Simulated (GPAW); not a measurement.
Write an ASE script for GPAW 26.7.0 that does the following.

* Task: single point
* Functional: LDA
* Potentials or basis: the program's PAW data sets (release 1.2.1) made for this functional
* Cutoff: 600 eV
* Basis: pw
* k mesh: 8 × 8 × 8
* Occupations: fermi-dirac, width 0.05 eV
* Spin: no spin polarisation
* Hubbard terms: Hf d U = 3 eV
* Maxiter: 150

The structure of HfGe lies in POSCAR:

```
HfGe
1.0
    3.9335093854      0.0000000000      0.0000000000
   -1.9667546927      3.4065190538      0.0000000000
    0.0000000000      0.0000000000      3.5096193900
Hf Ge
1 1
Direct
    0.0000000000      0.0000000000      0.5000000000
    0.3333333333      0.6666666667      0.5000000000
```

The cell was built by a generator and needn't be a form met in nature.

These files were run (other wordings do the same):

run.py

```python
from ase.dft.bandgap import bandgap
from ase.io import read, write
from ase.units import GPa
from gpaw import GPAW, PW

atoms = read('POSCAR')

calc = GPAW(mode=PW(600),
            xc='LDA',
            kpts={'size': (8, 8, 8), 'gamma': True},
            occupations={'name': 'fermi-dirac', 'width': 0.05},
            setups={'Hf': ':d,3.0'},
            nbands=18,
            convergence={'density': 1e-05, 'energy': 1e-05},
            maxiter=150,
            txt='gpaw.txt')
atoms.calc = calc
energy = atoms.get_potential_energy()
forces = atoms.get_forces()
stress = atoms.get_stress()
calc.write('gs.gpw')
write('result.traj', atoms)
print(f'Energy: {energy:.6f} eV')
print('Forces (eV/A):')
print(forces.round(4))
print('Stress (GPa):', (stress / GPa).round(3))
print('Fermi level:', round(calc.get_fermi_level(), 4), 'eV')
print(f'Gap: {bandgap(calc)[0]:.4f} eV, direct: {bandgap(calc, direct=True)[0]:.4f} eV')
```

Potentials or basis: the program's PAW data sets (release 1.2.1) made for this functional, pw.

Command:

```console
$ OMP_NUM_THREADS=1 python run.py
```

Results of the run:

```yaml
Pressure: 36.1 GPa
Band_gap_on_the_k_mesh: none (metal or under the smearing width)
```

Caveat: the pressure on the cell as given is tens of GPa; U without spin polarisation on a metal has little footing; the U is typed as a test and isn't derived for this compound.

It took 27 s on 1 thread of Arm Neoverse V1 (shared host), peak memory 0.17 GiB.
